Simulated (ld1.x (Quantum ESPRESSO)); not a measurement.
# A TM potential for cerium, from input to tests, part 2 of 2

Do these settings give a usable potential? It is generated, then checked for transferability, scattering, ghosts and hardness.

ld1.x (Quantum ESPRESSO) 7.5; LDA (PW92), scalar-relativistic. Earlier steps stand in the parts before.

### 3 Configuration tests

File Ce.test.in:

```
 &input
   title='Ce', zed=58., rel=1, dft='PW', iswitch=2,
   config='[Xe] 4f1 5d1 6s0 6p0'
 /
 &test
   file_pseudo='Ce.UPF', nconf=10,
   configts(1)='4f1 5d1 6s0 6p0',
   configts(2)='4f1 5d1 6s2 6p0',
   configts(3)='4f1 5d1 6s1 6p0',
   configts(4)='4f1 5d0 6s0 6p0',
   configts(5)='4f0 5d2 6s2 6p0',
   configts(6)='4f2 5d0 6s1 6p0',
   configts(7)='4f1 5d2 6s1 6p0',
   configts(8)='4f2 5d0 6s2 6p0',
   configts(9)='4f1 5d1 6s0 6p0', lsdts(9)=1,
   configts(10)='4f1 5d1 6s2 6p0', lsdts(10)=1
 /
```

Started as:

```console
ld1.x < Ce.test.in > Ce.test.out
```

Ce.test.out, the pseudopotential blocks, each with the warnings that came before it:

```text
     ---------------------- Testing the pseudopotential ----------------------

     Ce
     scalar relativistic calculation

     atomic number is 58.00   valence charge is  4.00
     dft =PW   lsd =0 sic =0 latt =0  beta=0.20 tr2=1.0E-14
     mesh =1255 r(mesh) = 100.94310 xmin = -7.00 dx = 0.01250

     n l     nl             e AE (Ry)        e PS (Ry)    De AE-PS (Ry)
     4 3     4F   1( 1.00)       -1.36116       -1.36097       -0.00019
     3 2     5D   1( 1.00)       -1.10449       -1.10449        0.00000
     1 0     6S   1( 0.00)       -1.02336       -1.02336        0.00000
     2 1     6P   1( 0.00)       -0.74094       -0.74094       -0.00000

     eps = 1.0E-16  iter =  4

     Etot =  -17706.478597 Ry,   -8853.239299 Ha, -240908.914082 eV
     Etotps =   -46.406957 Ry,     -23.203478 Ha,    -631.398815 eV

     Ekin =      25.325932 Ry,      12.662966 Ha,     344.576862 eV
     Encl =     -17.430003 Ry,      -8.715002 Ha,    -237.147275 eV
     Ehrt =       2.079072 Ry,       1.039536 Ha,      28.287222 eV
     Ecxc =     -45.082508 Ry,     -22.541254 Ha,    -613.378763 eV
     (Ecc =     -41.908649 Ry,     -20.954324 Ha,    -570.196214 eV)
     Epseu=     -11.299451 Ry,      -5.649725 Ha,    -153.736861 eV

     ---------------------- End of pseudopotential test ----------------------

     BEWARE! Errors in PS-KS equations
     Warning: n=1, l=0 expected 0 nodes, found 2
     Warning: n=2, l=1 expected 0 nodes, found 2
     Warning: n=3, l=2 expected 0 nodes, found 1
     ---------------------- Testing the pseudopotential ----------------------

     Ce
     scalar relativistic calculation

     atomic number is 58.00   valence charge is  4.00
     dft =PW   lsd =0 sic =0 latt =0  beta=0.20 tr2=1.0E-14
     mesh =1255 r(mesh) = 100.94310 xmin = -7.00 dx = 0.01250

     n l     nl             e AE (Ry)        e PS (Ry)    De AE-PS (Ry)
     4 3     4F   1( 1.00)       -0.41259       -0.21129       -0.20129  !
     3 2     5D   1( 1.00)       -0.23372       -0.08931       -0.14441  !
     1 0     6S   1( 2.00)       -0.28525       -0.28525        0.00000
     2 1     6P   1( 0.00)       -0.10359       -0.10359        0.00000

     eps = 5.7E-16  iter = 19

     Etot =  -17707.772626 Ry,   -8853.886313 Ha, -240926.520240 eV
     Etotps =   -42.779758 Ry,     -21.389879 Ha,    -582.048254 eV
     dEtot_ae =      -1.294029 Ry
     dEtot_ps =       3.627199 Ry,   Delta E=      -4.921228 Ry

     Ekin =      -0.871109 Ry,      -0.435554 Ha,     -11.852040 eV
     Encl =       0.000000 Ry,       0.000000 Ha,       0.000000 eV
     Ehrt =       0.000000 Ry,       0.000000 Ha,       0.000000 eV
     Ecxc =     -41.908649 Ry,     -20.954324 Ha,    -570.196214 eV
     (Ecc =     -41.908649 Ry,     -20.954324 Ha,    -570.196214 eV)

     ---------------------- End of pseudopotential test ----------------------

     BEWARE! Errors in PS-KS equations
     ---------------------- Testing the pseudopotential ----------------------

     Ce
     scalar relativistic calculation

     atomic number is 58.00   valence charge is  4.00
     dft =PW   lsd =0 sic =0 latt =0  beta=0.20 tr2=1.0E-14
     mesh =1255 r(mesh) = 100.94310 xmin = -7.00 dx = 0.01250

     n l     nl             e AE (Ry)        e PS (Ry)    De AE-PS (Ry)
     4 3     4F   1( 1.00)       -0.85223       -1.36097        0.50873  !
     3 2     5D   1( 1.00)       -0.64305       -1.10449        0.46143  !
     1 0     6S   1( 1.00)       -0.64293       -1.22557        0.58264  !
     2 1     6P   1( 0.00)       -0.41250       -0.34059       -0.07191  !

     eps = 1.7E-15  iter = 40

     Etot =  -17707.312153 Ry,   -8853.656076 Ha, -240920.255185 eV
     Etotps =   -47.632531 Ry,     -23.816266 Ha,    -648.073603 eV
     dEtot_ae =      -0.833556 Ry
     dEtot_ps =      -1.225574 Ry,   Delta E=       0.392019 Ry

     Ekin =      24.100358 Ry,      12.050179 Ha,     327.902071 eV
     Encl =     -17.430003 Ry,      -8.715002 Ha,    -237.147273 eV
     Ehrt =       2.079072 Ry,       1.039536 Ha,      28.287222 eV
     Ecxc =     -45.082508 Ry,     -22.541254 Ha,    -613.378763 eV
     (Ecc =     -41.908649 Ry,     -20.954324 Ha,    -570.196214 eV)
     Epseu=     -11.299451 Ry,      -5.649725 Ha,    -153.736859 eV

     ---------------------- End of pseudopotential test ----------------------

     ---------------------- Testing the pseudopotential ----------------------

     Ce
     scalar relativistic calculation

     atomic number is 58.00   valence charge is  4.00
     dft =PW   lsd =0 sic =0 latt =0  beta=0.20 tr2=1.0E-14
     mesh =1255 r(mesh) = 100.94310 xmin = -7.00 dx = 0.01250

     n l     nl             e AE (Ry)        e PS (Ry)    De AE-PS (Ry)
     4 3     4F   1( 1.00)       -2.13040       -2.20183        0.07143  !
     3 2     5D   1( 0.00)       -1.74938       -1.78343        0.03405  !
     1 0     6S   1( 0.00)       -1.52054       -1.52054        0.00000
     2 1     6P   1( 0.00)       -1.17304       -1.20278        0.02974  !

     eps = 4.0E-17  iter =  5

     Etot =  -17705.057563 Ry,   -8852.528782 Ha, -240889.579930 eV
     Etotps =   -44.970853 Ry,     -22.485427 Ha,    -611.859631 eV
     dEtot_ae =       1.421034 Ry
     dEtot_ps =       1.436104 Ry,   Delta E=      -0.015070 Ry

     Ekin =      24.096780 Ry,      12.048390 Ha,     327.853390 eV
     Encl =     -13.565103 Ry,      -6.782552 Ha,    -184.562633 eV
     Ehrt =       0.878042 Ry,       0.439021 Ha,      11.946367 eV
     Ecxc =     -44.328773 Ry,     -22.164386 Ha,    -603.123678 eV
     (Ecc =     -41.908649 Ry,     -20.954324 Ha,    -570.196214 eV)
     Epseu=     -12.051799 Ry,      -6.025899 Ha,    -163.973076 eV

     ---------------------- End of pseudopotential test ----------------------

     ---------------------- Testing the pseudopotential ----------------------

     Ce
     scalar relativistic calculation

     atomic number is 58.00   valence charge is  4.00
     dft =PW   lsd =0 sic =0 latt =0  beta=0.20 tr2=1.0E-14
     mesh =1255 r(mesh) = 100.94310 xmin = -7.00 dx = 0.01250

     n l     nl             e AE (Ry)        e PS (Ry)    De AE-PS (Ry)
     4 3     4F   1( 0.00)       -0.86069       -1.11889        0.25821  !
     3 2     5D   1( 2.00)       -0.30756       -0.33935        0.03179  !
     1 0     6S   1( 2.00)       -0.30446       -0.29814       -0.00631  !
     2 1     6P   1( 0.00)       -0.10816       -0.11330        0.00514  !

     eps = 2.6E-15  iter =  9

     Etot =  -17707.408666 Ry,   -8853.704333 Ha, -240921.568318 eV
     Etotps =   -47.208873 Ry,     -23.604437 Ha,    -642.309443 eV
     dEtot_ae =      -0.930069 Ry
     dEtot_ps =      -0.801916 Ry,   Delta E=      -0.128153 Ry

     Ekin =       4.025019 Ry,       2.012510 Ha,      54.763175 eV
     Encl =     -12.712821 Ry,      -6.356411 Ha,    -172.966747 eV
     Ehrt =       4.252406 Ry,       2.126203 Ha,      57.856937 eV
     Ecxc =     -44.325333 Ry,     -22.162667 Ha,    -603.076883 eV
     (Ecc =     -41.908649 Ry,     -20.954324 Ha,    -570.196214 eV)
     Epseu=       1.551856 Ry,       0.775928 Ha,      21.114075 eV

     ---------------------- End of pseudopotential test ----------------------

     BEWARE! Errors in PS-KS equations
     ---------------------- Testing the pseudopotential ----------------------

     Ce
     scalar relativistic calculation

     atomic number is 58.00   valence charge is  4.00
     dft =PW   lsd =0 sic =0 latt =0  beta=0.20 tr2=1.0E-14
     mesh =1255 r(mesh) = 100.94310 xmin = -7.00 dx = 0.01250

     n l     nl             e AE (Ry)        e PS (Ry)    De AE-PS (Ry)
     4 3     4F   1( 2.00)       -0.47948       -0.44043       -0.03904  !
     3 2     5D   1( 0.00)       -0.55411       -0.55411        0.00000
     1 0     6S   1( 1.00)       -0.60259       -0.60259        0.00000
     2 1     6P   1( 0.00)       -0.38878       -0.38878        0.00000

     eps = 7.2E-17  iter = 17

     Etot =  -17707.373752 Ry,   -8853.686876 Ha, -240921.093281 eV
     Etotps =   -43.392104 Ry,     -21.696052 Ha,    -590.379648 eV
     dEtot_ae =      -0.895155 Ry
     dEtot_ps =       3.014853 Ry,   Delta E=      -3.910008 Ry

     Ekin =      -1.483455 Ry,      -0.741728 Ha,     -20.183434 eV
     Encl =       0.000000 Ry,       0.000000 Ha,       0.000000 eV
     Ehrt =       0.000000 Ry,       0.000000 Ha,       0.000000 eV
     Ecxc =     -41.908649 Ry,     -20.954324 Ha,    -570.196214 eV
     (Ecc =     -41.908649 Ry,     -20.954324 Ha,    -570.196214 eV)

     ---------------------- End of pseudopotential test ----------------------

     BEWARE! Errors in PS-KS equations
     ---------------------- Testing the pseudopotential ----------------------

     Ce
     scalar relativistic calculation

     atomic number is 58.00   valence charge is  4.00
     dft =PW   lsd =0 sic =0 latt =0  beta=0.20 tr2=1.0E-14
     mesh =1255 r(mesh) = 100.94310 xmin = -7.00 dx = 0.01250

     n l     nl             e AE (Ry)        e PS (Ry)    De AE-PS (Ry)
     4 3     4F   1( 1.00)       -0.29796       -0.66833        0.37037  !
     3 2     5D   1( 2.00)       -0.16524       -0.53432        0.36907  !
     1 0     6S   1( 1.00)       -0.24789       -0.32226        0.07437  !
     2 1     6P   1( 0.00)       -0.08372       -0.06571       -0.01801  !

     eps = 3.8E-15  iter = 28

     Etot =  -17707.704818 Ry,   -8853.852409 Ha, -240925.597669 eV
     Etotps =   -47.538172 Ry,     -23.769086 Ha,    -646.789784 eV
     dEtot_ae =      -1.226221 Ry
     dEtot_ps =      -1.131215 Ry,   Delta E=      -0.095006 Ry

     Ekin =      25.708252 Ry,      12.854126 Ha,     349.778584 eV
     Encl =     -20.430105 Ry,     -10.215052 Ha,    -277.965737 eV
     Ehrt =       3.674562 Ry,       1.837281 Ha,      49.994959 eV
     Ecxc =     -45.657270 Ry,     -22.828635 Ha,    -621.198809 eV
     (Ecc =     -41.908649 Ry,     -20.954324 Ha,    -570.196214 eV)
     Epseu=     -10.833611 Ry,      -5.416805 Ha,    -147.398781 eV

     ---------------------- End of pseudopotential test ----------------------

     BEWARE! Errors in PS-KS equations
     ---------------------- Testing the pseudopotential ----------------------

     Ce
     scalar relativistic calculation

     atomic number is 58.00   valence charge is  4.00
     dft =PW   lsd =0 sic =0 latt =0  beta=0.20 tr2=1.0E-14
     mesh =1255 r(mesh) = 100.94310 xmin = -7.00 dx = 0.01250

     n l     nl             e AE (Ry)        e PS (Ry)    De AE-PS (Ry)
     4 3     4F   1( 2.00)       -0.05867       -0.01508       -0.04359  !
     3 2     5D   1( 0.00)       -0.16440       -0.16440        0.00000
     1 0     6S   1( 2.00)       -0.26060       -0.26060        0.00000
     2 1     6P   1( 0.00)       -0.09567       -0.09567        0.00000

     eps = 1.8E-16  iter = 18

     Etot =  -17707.801696 Ry,   -8853.900848 Ha, -240926.915763 eV
     Etotps =   -42.460005 Ry,     -21.230002 Ha,    -577.697795 eV
     dEtot_ae =      -1.323099 Ry
     dEtot_ps =       3.946952 Ry,   Delta E=      -5.270051 Ry

     Ekin =      -0.551356 Ry,      -0.275678 Ha,      -7.501581 eV
     Encl =       0.000000 Ry,       0.000000 Ha,       0.000000 eV
     Ehrt =       0.000000 Ry,       0.000000 Ha,       0.000000 eV
     Ecxc =     -41.908649 Ry,     -20.954324 Ha,    -570.196214 eV
     (Ecc =     -41.908649 Ry,     -20.954324 Ha,    -570.196214 eV)

     ---------------------- End of pseudopotential test ----------------------

     ---------------------- Testing the pseudopotential ----------------------

     Ce
     scalar relativistic calculation

     atomic number is 58.00   valence charge is  4.00
     dft =PW   lsd =1 sic =0 latt =0  beta=0.20 tr2=1.0E-14
     mesh =1255 r(mesh) = 100.94310 xmin = -7.00 dx = 0.01250

     n l     nl             e AE (Ry)        e PS (Ry)    De AE-PS (Ry)
     4 3     4F   1( 1.00)       -1.38738       -1.39151        0.00413
     3 2     5D   1( 1.00)       -1.12869       -1.12896        0.00027
     1 0     6S   1( 0.00)       -1.04127       -1.04134        0.00007
     2 1     6P   1( 0.00)       -0.75344       -0.75364        0.00020
     4 3     4F   2( 0.00)       -1.32822       -1.32153       -0.00669  !
     3 2     5D   2( 0.00)       -1.07319       -1.07262       -0.00057
     1 0     6S   2( 0.00)       -0.99773       -0.99754       -0.00020
     2 1     6P   2( 0.00)       -0.72147       -0.72114       -0.00034

     eps = 2.5E-15  iter =  5

     Etot =  -17706.507163 Ry,   -8853.253582 Ha, -240909.302746 eV
     Etotps =   -46.438439 Ry,     -23.219219 Ha,    -631.827148 eV
     dEtot_ae =      -0.028566 Ry
     dEtot_ps =      -0.031482 Ry,   Delta E=       0.002916 Ry

     Ekin =      25.380399 Ry,      12.690200 Ha,     345.317925 eV
     Encl =     -17.459961 Ry,      -8.729980 Ha,    -237.554865 eV
     Ehrt =       2.084492 Ry,       1.042246 Ha,      28.360952 eV
     Ecxc =     -45.120460 Ry,     -22.560230 Ha,    -613.895128 eV
     (Ecc =     -41.908649 Ry,     -20.954324 Ha,    -570.196214 eV)
     Epseu=     -11.322910 Ry,      -5.661455 Ha,    -154.056032 eV

     ---------------------- End of pseudopotential test ----------------------

     BEWARE! Errors in PS-KS equations
     ---------------------- Testing the pseudopotential ----------------------

     Ce
     scalar relativistic calculation

     atomic number is 58.00   valence charge is  4.00
     dft =PW   lsd =1 sic =0 latt =0  beta=0.20 tr2=1.0E-14
     mesh =1255 r(mesh) = 100.94310 xmin = -7.00 dx = 0.01250

     n l     nl             e AE (Ry)        e PS (Ry)    De AE-PS (Ry)
     4 3     4F   1( 1.00)       -0.43591       -0.22455       -0.21136  !
     3 2     5D   1( 1.00)       -0.25132       -0.09608       -0.15524  !
     1 0     6S   1( 1.00)       -0.29585       -0.29585        0.00000
     2 1     6P   1( 0.00)       -0.10876       -0.10876        0.00000
     4 3     4F   2( 0.00)       -0.37959       -0.37959        0.00000
     3 2     5D   2( 0.00)       -0.21031       -0.21031        0.00000
     1 0     6S   2( 1.00)       -0.27155       -0.27155        0.00000
     2 1     6P   2( 0.00)       -0.09708       -0.09708        0.00000

     eps = 3.4E-15  iter = 19

     Etot =  -17707.796954 Ry,   -8853.898477 Ha, -240926.851239 eV
     Etotps =   -42.796677 Ry,     -21.398338 Ha,    -582.278451 eV
     dEtot_ae =      -1.318357 Ry
     dEtot_ps =       3.610280 Ry,   Delta E=      -4.928637 Ry

     Ekin =      -0.888028 Ry,      -0.444014 Ha,     -12.082237 eV
     Encl =       0.000000 Ry,       0.000000 Ha,       0.000000 eV
     Ehrt =       0.000000 Ry,       0.000000 Ha,       0.000000 eV
     Ecxc =     -41.908649 Ry,     -20.954324 Ha,    -570.196214 eV
     (Ecc =     -41.908649 Ry,     -20.954324 Ha,    -570.196214 eV)

     ---------------------- End of pseudopotential test ----------------------
```

6 tests gave no usable energy difference (4f1 5d1 6s2 6p0; 4f1 5d1 6s1 6p0; 4f2 5d0 6s1 6p0; 4f1 5d2 6s1 6p0; others).

The tests as a table, with energies relative to 4f1 5d1 6s0 6p0. Spin-polarised rows fill open shells by Hund's rule and count from the unpolarised reference.

```csv
valence configuration,charge,ΔE all-electron (eV),error AE − PS (meV)
4f1 5d0 6s0 6p0,+3,19.334,-205
4f0 5d2 6s2 6p0,0,-12.654,-1744
4f1 5d1 6s0 6p0 (spin-polarised),+2,-0.389,+40
```

### 4 Logarithmic derivatives

Taken from the files of the generation run. The phase is arctan(r·u′/u) with u = r·R, unwrapped, with energies in Ry. A pole is an energy at which the radial function vanishes at the test radius. The pseudo phase is shifted by a multiple of π to meet the all-electron one at the reference energy. Levels narrower than the energy grid can be missing from the poles. The last column is the largest difference on the grid between −1 and +1 Ry.

```tsv
channel	radius (bohr)	reference (Ry)	poles AE	poles PS	window around the reference with phases within 0.05 rad (Ry)	largest difference near zero (rad)
s	3.94	-1.02	-0.17, 4.04	-1.15, -0.11, 3.84	-1.1 to 1.1	0.031
p	3.94	-0.74	-2.63, 0.58, 4.99	0.08, 1.65	-2.5 to -0.3	2.913
d	3.94	-1.10	-0.91, 1.99	-0.91, 1.93	below 3.0	0.029
f	3.94	-1.36	-1.35, 0.90, 4.10	-1.35, 0.91, 4.22	below 2.0	0.013
```

Phases (rad) along the scan:

| E (Ry) | p AE | p PS | d AE | d PS |
| --- | --- | --- | --- | --- |
| -3.00 | 1.362 | -1.751 | 1.393 | 1.393 |
| -2.52 | -1.720 | -1.782 | 1.365 | 1.365 |
| -2.04 | -1.809 | -1.828 | 1.316 | 1.316 |
| -1.56 | -1.903 | -1.917 | 1.173 | 1.173 |
| -1.08 | -2.167 | -2.179 | -1.265 | -1.265 |
| -0.60 | -3.682 | -3.695 | -1.742 | -1.742 |
| -0.12 | -4.501 | -4.572 | -1.977 | -1.979 |
| 0.36 | -4.670 | -5.096 | -3.069 | -3.098 |
| 0.84 | -4.755 | -7.668 | -4.377 | -4.387 |
| 1.32 | -4.830 | -7.809 | -4.598 | -4.604 |
| 1.80 | -4.941 | -7.871 | -4.687 | -4.695 |
| 2.28 | -5.287 | -7.920 | -4.746 | -4.759 |
| 2.76 | -7.096 | -7.976 | -4.805 | -4.831 |
| 3.24 | -7.617 | -8.066 | -4.890 | -4.982 |
| 3.72 | -7.739 | -8.328 | -5.121 | -6.264 |
| 4.20 | -7.797 | -9.986 | -6.789 | -7.616 |
| 4.68 | -7.834 | -10.722 | -7.591 | -7.767 |

### 5 Plane-wave convergence, by spherical Bessel functions

A separate test, outside the generator: the pseudo-atom's Hamiltonian at the reference potential is diagonalised in spherical Bessel functions j_l(qr) that vanish at 20 bohr, with q² up to the cutoff.

All-electron valence levels (Ry): 6s -1.0234, 6p -0.7409, 5d -1.1045, 4f -1.3612. The lowest levels of each channel (Ry) by cutoff; the last column sums, over occupied levels, occupation times the distance from the level at 400 Ry. A positive value at high cutoff is not a bound level.

| cutoff (Ry) | s #1 | s #2 | s #3 | p #1 | p #2 | d #1 | f #1 | Σ f·Δε (mRy) |
| --- | --- | --- | --- | --- | --- | --- | --- | --- |
| 8 | -9.2187 | -1.0229 | -0.4328 | -1.1732 | -0.5752 | -1.0855 | -0.3450 | 1035.0 |
| 15 | -11.0213 | -1.0233 | -0.4405 | -2.8495 | -0.7372 | -1.1044 | -0.3583 | 1002.7 |
| 25 | -11.5605 | -1.0234 | -0.8057 | -3.4583 | -0.7397 | -1.1045 | -0.3687 | 992.3 |
| 40 | -11.6194 | -1.1276 | -1.0234 | -3.6229 | -0.7408 | -1.1045 | -0.3783 | 982.7 |
| 55 | -11.6200 | -1.1469 | -1.0234 | -3.6266 | -0.7409 | -1.1045 | -0.3869 | 974.0 |
| 90 | -11.6211 | -1.1477 | -1.0234 | -3.6272 | -0.7409 | -1.1045 | -0.4292 | 931.8 |
| 120 | -11.6211 | -1.1479 | -1.0234 | -3.6272 | -0.7409 | -1.1045 | -0.6234 | 737.6 |
| 180 | -11.6211 | -1.1479 | -1.0234 | -3.6272 | -0.7409 | -1.1045 | -1.1972 | 163.7 |
| 260 | -11.6211 | -1.1479 | -1.0234 | -3.6272 | -0.7409 | -1.1045 | -1.3572 | 3.7 |
| 300 | -11.6211 | -1.1479 | -1.0234 | -3.6272 | -0.7409 | -1.1045 | -1.3606 | 0.4 |
| 400 | -11.6211 | -1.1479 | -1.0234 | -3.6272 | -0.7409 | -1.1045 | -1.3609 | 0.0 |

The sum stays within 10 mRy from 260 Ry and within 1 mRy from 300 Ry. The sum leaves out empty levels, which can need more. Ghost test: ghost states, bound below the all-electron valence or empty levels of the same l: s at -158.1 eV, p at -49.4 eV, s at -15.6 eV.

### 6 What came out

What follows sums up all 2 parts.

| quantity | value |
| --- | --- |
| cutoffs for 10 and 1 mRy, occupied levels | 260 Ry and 300 Ry |
| bound ghosts | s at -158.11 eV, p at -49.35 eV, s at -15.62 eV |
| largest test error (AE − PS), unpolarised tests | -1744 meV, for 4f0 5d2 6s2 6p0 (6 tests unsolved) |
| largest phase difference near zero energy, channels read | 2.913 rad |

In words: It has a bound ghost (s, p), a state that the atom doesn't have, and that rules the file out. The worst unpolarised test, 4f0 5d2 6s2 6p0, is off by 1744 meV on 12.7 eV; by total energies transferability rates as poor. Of the tests 6 gave no usable energy difference, which is a warning in itself. The potential is very hard: the looser tolerance needs 260 Ry. The slowest occupied level is 4f: taken alone it needs 300 Ry to come within 1 mRy, against 12 Ry for 5d. Near zero energy the largest phase difference among the channels read is 2.91 rad, in the p channel. A step near π is an extra or missing state, not a misfit of shape. The pseudo curves have poles with no partner nearby in the atom's: s at -1.15 Ry, p at 0.08 Ry. At positive energy that is a spurious or a displaced resonance.

The calculation behind this took 2.9 s on one thread of Arm Neoverse V2. The machine was shared with other jobs.
